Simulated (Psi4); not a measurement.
# C3H5Br (allyl bromide): HF/STO-3G

What is the vertical singlet–triplet gap of C3H5Br (allyl bromide) at HF/STO-3G? 

The results are computed with Psi4 1.11.

2 further runs of the same task are left out: 2 set aside as unsound or not needed.

### Step 1. The system as given

C3H5Br has 9 atoms, charge 0, and is taken as a singlet. As SMILES, `C=CCBr`. The coordinates come from a PBE0-D4/def2-TZVP relaxation. This is one conformer, not always the lowest.

Bond lengths: C1–C2 1.326 Å, C2–C3 1.478 Å, C3–Br4 1.962 Å, C1–H5 1.083 Å, C1–H6 1.085 Å, C2–H7 1.086 Å, C3–H8 1.088 Å, C3–H9 1.089 Å. Some angles: C1–C2–C3 123.4°, C2–C3–Br4 110.8°, C1–C2–H7 120.3°, C3–C2–H7 116.3°, C2–C1–H5 121.5°, C2–C1–H6 121.4°, C2–C3–H8 112.4°, C2–C3–H9 112.6°, Br4–C3–H8 106.1°, Br4–C3–H9 104.4°.

### Step 2. A single-point energy at HF/STO-3G

The input, c3h5br.xyz:

```xyz
9
C3H5Br
C     -0.305200     1.320240    -0.458070
C      0.342750     0.164230    -0.422840
C      0.141850    -0.848590     0.635190
Br    -0.595010    -2.504330    -0.115360
H     -0.120070     2.048660    -1.238240
H     -1.044080     1.578130     0.294020
H      1.069630    -0.080720    -1.192280
H     -0.565270    -0.521580     1.394200
H      1.075430    -1.156050     1.103410
```

The input, c3h5br.py:

```python
import psi4

psi4.set_memory(1600000000)
psi4.set_num_threads(1)
psi4.core.set_output_file('c3h5br.out', False)

with open('c3h5br.xyz') as f:
    atoms = ''.join(f.readlines()[2:])
geom = psi4.geometry('0 1\n' + atoms + 'symmetry c1')

psi4.set_options({
    'reference': 'rhf',
    'puream': True,
    'e_convergence': 1e-09,
    'd_convergence': 1e-08,
    'scf_type': 'pk',
})

energy_value, wavefunction = psi4.energy('scf/STO-3G', return_wfn=True)
print(f'scf/STO-3G energy: {energy_value:.10f} Eh')
```

The run is started by

```console
$ python c3h5br.py
```

c3h5br.out, shortened:

```text
[...]
  Running in c1 symmetry.
[...]
  Nuclear repulsion =  218.624762310607196
[...]
  Multiplicity = 1
[...]
  Nalpha       = 29
  Nbeta        = 29
[...]
    Number of basis functions: 38
[...]
   @RHF iter   1: -2659.66846591216699   -3.71481e+00   7.45875e-03 DIIS/ADIIS
[...]
   @RHF iter  11: -2659.74619135373587   -2.72848e-12   3.24785e-09 DIIS
[...]
    Orbital Energies [Eh]
    ---------------------
    Doubly Occupied:
       1A   -484.450254     2A    -63.177262     3A    -57.727351
       4A    -57.725011     5A    -57.724997     6A    -11.096180
       7A    -11.046744     8A    -11.032301     9A     -9.124952
      10A     -6.876493    11A     -6.863930    12A     -6.863851
      13A     -2.233248    14A     -2.228690    15A     -2.228618
      16A     -2.215809    17A     -2.215809    18A     -1.050596
      19A     -0.936191    20A     -0.796910    21A     -0.730832
      22A     -0.624891    23A     -0.573263    24A     -0.530584
      25A     -0.475519    26A     -0.435115    27A     -0.322972
      28A     -0.303224    29A     -0.300066
[...]
  @RHF Final Energy: -2659.74619135373587
   => Energetics <=
    Nuclear Repulsion Energy =            218.6247623106071956
    One-Electron Energy =               -4152.9185813278581918
    Two-Electron Energy =                1274.5476276635147315
    Total Energy =                      -2659.7461913537363216
[...]
 Multipole Moments:
 ------------------------------------------------------------------------------------
     Multipole            Electronic (a.u.)      Nuclear  (a.u.)        Total (a.u.)
 ------------------------------------------------------------------------------------
 L = 1.  Multiply by 2.5417464519 to convert [e a0] to [Debye]
 Dipole X            :         -3.7556103            4.0200005            0.2643902
 Dipole Y            :        -16.3769419           16.9904968            0.6135549
 Dipole Z            :         -0.7030223            0.9462674            0.2432451
 Magnitude           :                                                    0.7109993
[...]
```

Standard output:

```text
scf/STO-3G energy: -2659.7461913537 Eh
```

Wall time 1.5 s (1 thread of Intel Xeon 6975P-C (Granite Rapids), shared host); peak memory 0.2 GiB.

### Step 3. The triplet: energy and forces at UHF/STO-3G

The input, c3h5br.inp:

```
memory 1600 MB

molecule molecule1 {
  0 3
  C     -0.305200     1.320240    -0.458070
  C      0.342750     0.164230    -0.422840
  C      0.141850    -0.848590     0.635190
  Br    -0.595010    -2.504330    -0.115360
  H     -0.120070     2.048660    -1.238240
  H     -1.044080     1.578130     0.294020
  H      1.069630    -0.080720    -1.192280
  H     -0.565270    -0.521580     1.394200
  H      1.075430    -1.156050     1.103410
  symmetry c1
}

set {
  basis         STO-3G
  reference     uhf
  puream        true
  e_convergence 1e-09
  d_convergence 1e-08
  scf_type      pk
  maxiter       100
}

result, w = gradient('scf', return_wfn=True)
oeprop(w, 'MULLIKEN_CHARGES', 'WIBERG_LOWDIN_INDICES', 'MAYER_INDICES', title='SCF')
print_variables()
```

The run is started by

```console
$ psi4 -i c3h5br.inp -o c3h5br.out -n 1
```

c3h5br.out, shortened:

```text
[...]
  Running in c1 symmetry.
[...]
  Nuclear repulsion =  218.624762310607196
[...]
  Multiplicity = 3
[...]
  Nalpha       = 30
  Nbeta        = 28
[...]
    Number of basis functions: 38
[...]
   @UHF iter   1: -2659.47921085708776   -3.52555e+00   6.83453e-03 ADIIS/DIIS
[...]
   @UHF iter  15: -2659.61619122653656   -2.72848e-12   4.21032e-09 DIIS
[...]
   @S^2 Observed:                2.028427039E+00
[...]
  @UHF Final Energy: -2659.61619122653656
   => Energetics <=
    Nuclear Repulsion Energy =            218.6247623106071956
    One-Electron Energy =               -4152.9201317791357724
    Two-Electron Energy =                1274.6791782419918491
    Total Energy =                      -2659.6161912265365572
  UHF NO Occupations:
  HONO-2 :   28  A 1.9954484
  HONO-1 :   29  A 1.0000000
[...]
 Multipole Moments:
 ------------------------------------------------------------------------------------
     Multipole            Electronic (a.u.)      Nuclear  (a.u.)        Total (a.u.)
 ------------------------------------------------------------------------------------
 L = 1.  Multiply by 2.5417464519 to convert [e a0] to [Debye]
 Dipole X            :         -3.7444286            4.0200005            0.2755719
 Dipole Y            :        -16.3401845           16.9904968            0.6503123
 Dipole Z            :         -0.7217625            0.9462674            0.2245049
 Magnitude           :                                                    0.7411129
[...]
  -Total Gradient:
     Atom            X                  Y                   Z
    ------   -----------------  -----------------  -----------------
       1        0.145098152519    -0.255433414786     0.008517904828
       2       -0.149155801894     0.236639480181     0.004098035691
       3        0.007550494681     0.027417967064    -0.001987395416
       4       -0.000492972801    -0.003864522013    -0.003011745961
       5        0.001894705643     0.001640345816    -0.004048352120
       6       -0.003228657507    -0.000186920616     0.005340590485
       7        0.002783453131    -0.000503120232    -0.003864878709
       8       -0.003027771379    -0.003111780065    -0.002063951310
       9       -0.001421602427    -0.002598035301    -0.002980207476
[...]
```

Run time: 2.2 s. Hardware: 1 thread of Intel Xeon 6975P-C (Granite Rapids), shared host; peak memory 0.2 GiB.

### Step 4. Summary of results

At HF/STO-3G:

| quantity | value |
| --- | --- |
| singlet: total energy | -2659.74619 Eh |
| singlet: dipole moment | 1.81 D |
| singlet: HOMO energy | -8.17 eV |
| singlet: LUMO energy | 7.38 eV |
| singlet: HOMO–LUMO gap | 15.54 eV |
| triplet: total energy | -2659.61619 Eh |
| triplet: dipole moment | 1.88 D |
| triplet: HOMO energy (highest over α and β) | -5.35 eV |
| triplet: LUMO energy (lowest over α and β) | 4.28 eV |
| triplet: ⟨S²⟩ | 2.028 |
| triplet: largest force on an atom | 15.113 eV/Å |
| vertical energy of the triplet above the singlet | 3.537 eV |

In words: At this shape the triplet lies 3.54 eV (82 kcal/mol) above the singlet. In a minimal basis such a difference can be off by several eV, whatever the method.
